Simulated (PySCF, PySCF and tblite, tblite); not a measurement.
# C7H10O: conformers and averaged spectra

Which conformers does C7H10O (`C#CC1CCOCC1`) populate, and what do their averaged NMR parameters look like?

Programs: PySCF 2.14.0 with density-fitted response routines of our own, and tblite 0.8.0. All values are computed, except where a source is named. Atoms count from 0 throughout.

## 1. The starting structure

18 atoms, charge 0, multiplicity 1; geometry from: MMFF94s geometry.

Bonds of the start (Å): C0–C1 1.22, C0–H8 1.06, C1–C2 1.46, C2–C3 1.53, C2–C7 1.52, C2–H9 1.10, C3–C4 1.52, C3–H10 1.09, C3–H11 1.11, C4–H12 1.10, C4–H13 1.08, C4–O5 1.43, C6–C7 1.53, C6–H14 1.10, C6–H15 1.10, C7–H16 1.10, C7–H17 1.10, O5–C6 1.43.

## 2. GFN2-xTB relaxation, conformer 1

What the job is given:

```
{"job": {"xc": "GFN2-xTB", "basis": "xTB", "kind": "relax"}, "charge": 0, "multiplicity": 1}
C      3.272300     0.581000     0.040900
C      2.080700     0.472700    -0.170400
C      0.648300     0.324400    -0.408900
C     -0.176300     0.988000     0.699000
C     -1.662500     0.723700     0.505300
O     -1.931700    -0.674200     0.405900
C     -1.258400    -1.279700    -0.699200
C      0.256500    -1.140900    -0.551500
H      4.314000     0.682300     0.224300
H      0.399400     0.839700    -1.350300
H      0.015900     2.056700     0.751100
H      0.122800     0.553400     1.676300
H     -2.034000     1.226300    -0.396300
H     -2.225800     1.118300     1.343600
H     -1.619600    -0.826100    -1.628200
H     -1.539600    -2.340400    -0.697600
H      0.752300    -1.594600    -1.416500
H      0.577100    -1.704500     0.334400
```

The run is started by

```bash
$ OMP_NUM_THREADS=1 python ens_run.py task.json out
```

The driver reads the study from task.json and runs its stages one after another.

What it wrote:

```text
step      E/eV     max force
  0    -655.45292    1.678
  1    -655.42992    4.235
  2    -655.49866    0.461
  3    -655.50535    0.253
  4    -655.51288    0.194
  5    -655.51973    0.207
  6    -655.52248    0.129
  7    -655.52426    0.070
  8    -655.52509    0.057
  9    -655.52574    0.051
 10    -655.52621    0.053
 11    -655.52655    0.046
 12    -655.52683    0.048
 13    -655.52710    0.043
 14    -655.52737    0.046
 15    -655.52758    0.037
 16    -655.52758    0.037
 17    -655.52766    0.030
 18    -655.52774    0.152
 19    -655.52784    0.082
 20    -655.52791    0.028
 21    -655.52799    0.019
 22    -655.52810    0.052
 23    -655.52818    0.043
 24    -655.52824    0.017
 25    -655.52830    0.018
 26    -655.52836    0.035
 27    -655.52841    0.033
 28    -655.52847    0.020
 29    -655.52852    0.016
 30    -655.52857    0.025
 31    -655.52861    0.021
 32    -655.52864    0.020
 33    -655.52867    0.016
 34    -655.52869    0.014
 35    -655.52870    0.012
 36    -655.52871    0.009
 37    -655.52873    0.013
 38    -655.52876    0.019
 39    -655.52878    0.018
 40    -655.52882    0.012
 41    -655.52885    0.014
 42    -655.52888    0.016
 43    -655.52891    0.017
 44    -655.52894    0.011
 45    -655.52896    0.010
 46    -655.52898    0.009
 47    -655.52899    0.009
 48    -655.52901    0.009
 49    -655.52902    0.009
 50    -655.52903    0.007
 51    -655.52903    0.006
 52    -655.52904    0.005
 53    -655.52904    0.005
 54    -655.52905    0.006
 55    -655.52906    0.007
 56    -655.52906    0.007
 57    -655.52906    0.004
 58    -655.52907    0.005
 59    -655.52907    0.004
 60    -655.52907    0.003
```

Hardware: 1 thread of Arm Neoverse V2, shared host.

Gain 0.076 eV; displacement 0.04 Å root mean square.

**GFN2-xTB relaxation, conformer 2**

What the job is given:

```
{"job": {"xc": "GFN2-xTB", "basis": "xTB", "kind": "relax"}, "charge": 0, "multiplicity": 1}
C      2.573400    -0.625800    -1.086700
C      1.678300    -0.556900    -0.282400
C      0.608900    -0.491100     0.734500
C     -0.635800    -1.258400     0.257700
C     -1.410000    -0.509100    -0.797900
O     -1.755200     0.799400    -0.349600
C     -0.592000     1.593500    -0.082800
C      0.240300     0.972500     1.043900
H      3.353500    -0.681700    -1.805000
H      0.971400    -0.953600     1.656200
H     -1.297300    -1.405800     1.131500
H     -0.368200    -2.266400    -0.097800
H     -2.347400    -1.032800    -1.018500
H     -0.839900    -0.433700    -1.744500
H     -0.937300     2.593900     0.226600
H     -0.012200     1.713200    -0.986900
H     -0.366300     0.981700     1.961300
H      1.126900     1.567600     1.228800
```

What it wrote:

```text
step      E/eV     max force
  0    -655.43327    0.987
  1    -655.47117    0.844
  2    -655.46672    1.920
  3    -655.48793    0.300
  4    -655.49600    0.358
  5    -655.50587    0.478
  6    -655.50940    0.218
  7    -655.51127    0.103
  8    -655.51241    0.168
  9    -655.51338    0.142
 10    -655.51412    0.070
 11    -655.51483    0.081
 12    -655.51565    0.132
 13    -655.51658    0.152
 14    -655.51740    0.096
 15    -655.51796    0.047
 16    -655.51838    0.061
 17    -655.51885    0.075
 18    -655.51941    0.068
 19    -655.52004    0.061
 20    -655.52074    0.063
 21    -655.52166    0.092
 22    -655.52289    0.111
 23    -655.52425    0.107
 24    -655.52532    0.099
 25    -655.52607    0.104
 26    -655.52675    0.102
 27    -655.52751    0.077
 28    -655.52816    0.066
 29    -655.52860    0.066
 30    -655.52894    0.061
 31    -655.52932    0.066
 32    -655.52971    0.054
 33    -655.52997    0.034
 34    -655.52997    0.034
 35    -655.53006    0.037
 36    -655.53010    0.152
 37    -655.53028    0.029
 38    -655.53031    0.022
 39    -655.53040    0.023
 40    -655.53045    0.021
 41    -655.53052    0.022
 42    -655.53057    0.021
 43    -655.53060    0.015
 44    -655.53062    0.012
 45    -655.53064    0.011
 46    -655.53065    0.007
 47    -655.53066    0.005
 48    -655.53066    0.006
 49    -655.53066    0.005
 50    -655.53067    0.004
 51    -655.53067    0.003
```

Hardware: 1 thread of Arm Neoverse V2, shared host.

Gain 0.097 eV; displacement 0.11 Å root mean square.

## 3. GFN2-xTB relaxation, conformer 3

What the job is given:

```
{"job": {"xc": "GFN2-xTB", "basis": "xTB", "kind": "relax"}, "charge": 0, "multiplicity": 1}
C      3.259700    -0.462200    -0.584700
C      2.106100    -0.320000    -0.241100
C      0.721000    -0.164600     0.209600
C     -0.204600    -1.145400    -0.516100
C     -1.649200    -0.989800    -0.031200
O     -1.945600     0.323800     0.441700
C     -1.270500     1.343300    -0.297200
C      0.235200     1.281900    -0.023400
H      4.268500    -0.582200    -0.893400
H      0.660500    -0.371100     1.288200
H      0.118000    -2.191700    -0.360800
H     -0.162300    -0.981500    -1.589900
H     -1.859500    -1.679100     0.794500
H     -2.340300    -1.233700    -0.850900
H     -1.670000     2.321200     0.019100
H     -1.496300     1.226000    -1.349100
H      0.464800     1.869100     0.872200
H      0.755700     1.762400    -0.854900
```

What it wrote:

```text
step      E/eV     max force
  0    -655.23834    1.257
  1    -655.23594    3.149
  2    -655.27876    0.429
  3    -655.28812    0.359
  4    -655.30139    0.201
  5    -655.30646    0.165
  6    -655.30912    0.130
  7    -655.31084    0.119
  8    -655.31192    0.088
  9    -655.31276    0.073
 10    -655.31351    0.068
 11    -655.31429    0.069
 12    -655.31512    0.090
 13    -655.31599    0.093
 14    -655.31680    0.077
 15    -655.31748    0.052
 16    -655.31808    0.058
 17    -655.31866    0.055
 18    -655.31919    0.057
 19    -655.31962    0.047
 20    -655.31993    0.044
 21    -655.32017    0.033
 22    -655.32017    0.033
 23    -655.32028    0.031
 24    -655.32033    0.184
 25    -655.32052    0.053
 26    -655.32058    0.033
 27    -655.32073    0.018
 28    -655.32085    0.026
 29    -655.32096    0.032
 30    -655.32110    0.032
 31    -655.32128    0.027
 32    -655.32147    0.034
 33    -655.32168    0.039
 34    -655.32192    0.039
 35    -655.32221    0.045
 36    -655.32252    0.049
 37    -655.32285    0.053
 38    -655.32326    0.052
 39    -655.32380    0.056
 40    -655.32438    0.057
 41    -655.32486    0.055
 42    -655.32521    0.046
 43    -655.32553    0.043
 44    -655.32591    0.037
 45    -655.32626    0.039
 46    -655.32648    0.034
 47    -655.32662    0.027
 48    -655.32677    0.029
 49    -655.32698    0.030
 50    -655.32721    0.033
 51    -655.32739    0.032
 52    -655.32752    0.027
 53    -655.32762    0.023
 54    -655.32771    0.019
 55    -655.32778    0.021
 56    -655.32783    0.022
 57    -655.32788    0.021
 58    -655.32795    0.022
 59    -655.32803    0.027
 60    -655.32812    0.022
 61    -655.32819    0.020
 62    -655.32824    0.020
 63    -655.32829    0.017
 64    -655.32833    0.017
 65    -655.32837    0.017
 66    -655.32841    0.015
 67    -655.32845    0.013
 68    -655.32850    0.018
 69    -655.32855    0.021
 70    -655.32861    0.020
 71    -655.32868    0.018
 72    -655.32878    0.024
 73    -655.32890    0.025
 74    -655.32902    0.021
 75    -655.32911    0.022
 76    -655.32918    0.021
 77    -655.32924    0.018
 78    -655.32931    0.019
 79    -655.32936    0.017
 80    -655.32940    0.015
 81    -655.32941    0.012
 82    -655.32943    0.010
 83    -655.32944    0.007
 84    -655.32945    0.005
 85    -655.32945    0.005
 86    -655.32945    0.004
 87    -655.32946    0.004
 88    -655.32946    0.012
 89    -655.32946    0.008
 90    -655.32946    0.006
 91    -655.32947    0.002
```

Relaxing gained 0.091 eV and moved the atoms by 0.15 Å on average (rms).

## 4. DFT optimisation, start 1: PBE0-D3(BJ)/def2-SVP

What the job is given:

```
{"job": {"kind": "geom", "xc": "PBE0", "basis": "def2-SVP", "d3": "d3bj", "grid": 1, "maxiter": 40}, "charge": 0, "multiplicity": 1}
C      3.243099     0.593494     0.017252
C      2.070104     0.482966    -0.191168
C      0.645011     0.333645    -0.418386
C     -0.162120     0.962040     0.726317
C     -1.652059     0.712397     0.489688
O     -1.948684    -0.660803     0.384178
C     -1.257744    -1.264465    -0.684925
C      0.258862    -1.148084    -0.528145
H      4.272591     0.696594     0.189770
H      0.387528     0.840917    -1.358206
H      0.028508     2.034517     0.786957
H      0.135299     0.501720     1.670693
H     -1.972169     1.234501    -0.427633
H     -2.245782     1.080304     1.329185
H     -1.566435    -0.801318    -1.637100
H     -1.569128    -2.311210    -0.685804
H      0.755886    -1.612492    -1.381088
H      0.568474    -1.668406     0.380414
```

What it wrote:

```text
step      E/eV     max force
  0     -9449.43906   1.3061
  1     -9449.49454   0.1657
  2     -9449.49575   0.0120
```

Run time: 32 s. Hardware: 1 thread of Arm Neoverse V2, shared host; peak memory 0.65 GiB.

Gain 0.057 eV; displacement 0.03 Å root mean square.

## 5. DFT optimisation, start 2: PBE0-D3(BJ)/def2-SVP

What the job is given:

```
{"job": {"kind": "geom", "xc": "PBE0", "basis": "def2-SVP", "d3": "d3bj", "grid": 1, "maxiter": 40}, "charge": 0, "multiplicity": 1}
C      2.445265    -0.554731    -1.149762
C      1.616961    -0.530989    -0.286323
C      0.606076    -0.498408     0.756493
C     -0.652633    -1.263960     0.319616
C     -1.353922    -0.505876    -0.808157
O     -1.693035     0.808120    -0.428044
C     -0.548955     1.559486    -0.092542
C      0.209875     0.949166     1.086404
H      3.178450    -0.580697    -1.899651
H      1.030627    -0.973360     1.650205
H     -1.331464    -1.346382     1.170954
H     -0.391488    -2.266863    -0.021171
H     -2.295431    -0.990755    -1.075167
H     -0.698499    -0.481866    -1.693265
H     -0.911895     2.559448     0.154849
H      0.122971     1.626191    -0.962951
H     -0.437110     0.948724     1.966053
H      1.095446     1.549070     1.300802
```

What it wrote:

```text
step      E/eV     max force
  0     -9449.44566   1.2684
  1     -9449.49811   0.1468
  2     -9449.49948   0.0306
  3     -9449.49954   0.0225
```

It took 42 s on 1 thread of Arm Neoverse V2, shared host; peak memory 0.67 GiB.

Gain 0.054 eV; displacement 0.04 Å root mean square.

## 6. DFT optimisation, start 3: PBE0-D3(BJ)/def2-SVP

What the job is given:

```
{"job": {"kind": "geom", "xc": "PBE0", "basis": "def2-SVP", "d3": "d3bj", "grid": 1, "maxiter": 40}, "charge": 0, "multiplicity": 1}
C      3.251433    -0.478400    -0.458612
C      2.103654    -0.331916    -0.153703
C      0.707245    -0.147915     0.187471
C     -0.188410    -1.133744    -0.573153
C     -1.627858    -0.988129    -0.052444
O     -1.866270     0.270690     0.541520
C     -1.291572     1.323196    -0.196657
C      0.247875     1.284554    -0.138376
H      4.260809    -0.609419    -0.711871
H      0.580905    -0.327568     1.261963
H      0.158874    -2.157361    -0.431275
H     -0.137567    -0.905767    -1.639955
H     -1.834047    -1.715862     0.736169
H     -2.342945    -1.152537    -0.874368
H     -1.677370     2.242433     0.248249
H     -1.636500     1.273028    -1.240439
H      0.620613     1.965663     0.627135
H      0.662374     1.595372    -1.099026
```

What it wrote:

```text
step      E/eV     max force
  0     -9449.18317   1.2918
  1     -9449.23453   0.1705
  2     -9449.23521   0.0729
  3     -9449.23612   0.0233
```

It took 42 s on 1 thread of Arm Neoverse V2, shared host; peak memory 0.65 GiB.

The energy fell by 0.053 eV, and the atoms moved 0.04 Å (root mean square).

## 7. Shieldings, conformer 1: PBE0/pcSseg-1

What the job is given:

```
{"job": {"xc": "PBE0", "basis": "pcSseg-1", "kind": "nmr", "pop": true}, "charge": 0, "multiplicity": 1}
C      3.276707     0.603939     0.009875
C      2.086726     0.478965    -0.179008
C      0.652645     0.319021    -0.390826
C     -0.178847     0.965444     0.726781
C     -1.658934     0.708494     0.491939
O     -1.944574    -0.660226     0.383645
C     -1.264623    -1.266521    -0.682290
C      0.244260    -1.154490    -0.533196
H      4.332245     0.715353     0.176055
H      0.397157     0.831637    -1.338807
H      0.019189     2.047519     0.778026
H      0.119709     0.529466     1.694095
H     -1.988327     1.240768    -0.426651
H     -2.259913     1.093843     1.328860
H     -1.579214    -0.808805    -1.645181
H     -1.577936    -2.320820    -0.701157
H      0.750165    -1.613236    -1.397068
H      0.564806    -1.704036     0.366907
```

What it wrote:

```text
coarse grid: 14888 points
cycle   1  E = -347.3197606499  dE =  1.090e+00  |g| = 5.976e-01  |ddm| = 3.915e+00
cycle   2  E = -347.2780993677  dE =  4.166e-02  |g| = 7.849e-01  |ddm| = 1.396e+00
cycle   3  E = -347.3927489251  dE = -1.146e-01  |g| = 1.099e-01  |ddm| = 8.531e-01
cycle   4  E = -347.3949077787  dE = -2.159e-03  |g| = 3.065e-02  |ddm| = 1.144e-01
cycle   5  E = -347.3950965887  dE = -1.888e-04  |g| = 1.289e-02  |ddm| = 3.688e-02
cycle   6  E = -347.3951240893  dE = -2.750e-05  |g| = 7.060e-03  |ddm| = 1.480e-02
cycle   7  E = -347.3951362650  dE = -1.218e-05  |g| = 1.022e-03  |ddm| = 5.130e-03
cycle   8  E = -347.3951365106  dE = -2.456e-07  |g| = 1.806e-04  |ddm| = 1.067e-03
final grid: 143384 points
cycle   9  E = -347.4574711067  dE = -4.317e-05  |g| = 1.110e-02  |ddm| = 5.068e-02
cycle  10  E = -347.4574459123  dE =  2.519e-05  |g| = 1.614e-02  |ddm| = 1.958e-02
cycle  11  E = -347.4574954120  dE = -4.950e-05  |g| = 1.910e-03  |ddm| = 1.203e-02
cycle  12  E = -347.4574961829  dE = -7.709e-07  |g| = 6.593e-04  |ddm| = 1.837e-03
cycle  13  E = -347.4574962802  dE = -9.733e-08  |g| = 1.946e-04  |ddm| = 6.189e-04
cycle  14  E = -347.4574962888  dE = -8.554e-09  |g| = 4.429e-05  |ddm| = 2.178e-04
cycle  15  E = -347.4574962892  dE = -3.959e-10  |g| = 1.219e-05  |ddm| = 6.040e-05
converged SCF energy = -347.4574962892

GIAO shielding tensors (ppm)
atom      isotropic    diamagn.    paramagn.     s11        s22        s33       span
  0 C      109.710     259.743    -150.033     40.396     40.827    247.907    207.511
  1 C       93.731     255.816    -162.085    -12.150     -5.436    298.780    310.930
  2 C      156.202     247.452     -91.250    148.209    149.966    170.431     22.223
  3 C      149.657     247.789     -98.132    141.108    148.534    159.330     18.222
  4 C      115.906     243.287    -127.380     91.774    101.539    154.406     62.633
  5 O      287.252     394.106    -106.854    228.376    296.464    336.916    108.540
  6 C      115.914     243.194    -127.280     91.805    101.557    154.381     62.576
  7 C      149.644     247.677     -98.033    141.087    148.534    159.310     18.223
  8 H       29.332      33.423      -4.090     24.252     24.294     39.451     15.200
  9 H       29.173      29.432      -0.259     24.897     29.151     33.471      8.574
 10 H       29.857      29.741       0.115     25.830     28.298     35.442      9.613
 11 H       29.772      30.111      -0.339     26.312     28.710     34.295      7.983
 12 H       28.150      28.665      -0.515     23.306     27.809     33.337     10.031
 13 H       27.416      27.507      -0.092     22.783     26.471     32.993     10.210
 14 H       28.150      28.588      -0.438     23.308     27.807     33.336     10.028
 15 H       27.417      27.408       0.009     22.784     26.471     32.994     10.210
 16 H       29.857      29.611       0.246     25.828     28.302     35.441      9.613
 17 H       29.772      30.027      -0.255     26.313     28.710     34.293      7.979
```

Wall time 23 s (1 thread of Arm Neoverse V2, shared host); peak memory 1.1 GiB.

Key values: HOMO -7.40 eV, LUMO 1.11 eV; dipole 0.88 D.

## 8. Single-point energy, conformer 1: PBE0/def2-TZVP

The job, as its differences from that of step 7:

```diff
@@ -1,2 +1,2 @@
-{"job": {"xc": "PBE0", "basis": "pcSseg-1", "kind": "nmr", "pop": true}, "charge": 0, "multiplicity": 1}
+{"job": {"xc": "PBE0", "basis": "def2-TZVP", "kind": "sp"}, "charge": 0, "multiplicity": 1}
 C      3.276707     0.603939     0.009875
```

What it wrote:

```text
coarse grid: 14888 points
cycle   1  E = -347.5567825174  dE =  1.078e+00  |g| = 6.263e-01  |ddm| = 4.694e+00
cycle   2  E = -347.4984126511  dE =  5.837e-02  |g| = 8.560e-01  |ddm| = 2.826e+00
cycle   3  E = -347.6357269891  dE = -1.373e-01  |g| = 1.229e-01  |ddm| = 2.128e+00
cycle   4  E = -347.6383785262  dE = -2.652e-03  |g| = 3.596e-02  |ddm| = 1.805e-01
cycle   5  E = -347.6386629149  dE = -2.844e-04  |g| = 9.920e-03  |ddm| = 6.578e-02
cycle   6  E = -347.6386769894  dE = -1.407e-05  |g| = 5.694e-03  |ddm| = 1.484e-02
cycle   7  E = -347.6386847234  dE = -7.734e-06  |g| = 1.339e-03  |ddm| = 4.048e-03
final grid: 143384 points
cycle   8  E = -347.6248069815  dE = -9.381e-05  |g| = 1.140e-02  |ddm| = 1.731e-01
cycle   9  E = -347.6247830952  dE =  2.389e-05  |g| = 1.617e-02  |ddm| = 2.540e-02
cycle  10  E = -347.6248322930  dE = -4.920e-05  |g| = 1.541e-03  |ddm| = 1.666e-02
cycle  11  E = -347.6248327446  dE = -4.516e-07  |g| = 5.381e-04  |ddm| = 2.924e-03
cycle  12  E = -347.6248327957  dE = -5.110e-08  |g| = 2.879e-04  |ddm| = 8.012e-04
cycle  13  E = -347.6248328149  dE = -1.913e-08  |g| = 8.027e-05  |ddm| = 2.631e-04
cycle  14  E = -347.6248328163  dE = -1.397e-09  |g| = 1.506e-05  |ddm| = 8.749e-05
cycle  15  E = -347.6248328163  dE = -5.252e-11  |g| = 2.675e-06  |ddm| = 2.773e-05
converged SCF energy = -347.6248328163
```

Wall time 27 s (1 thread of Arm Neoverse V2, shared host); peak memory 1.2 GiB.

Key values: HOMO -7.40 eV, LUMO 0.96 eV; dipole 0.81 D.

(Continued in part 2 of 3.)
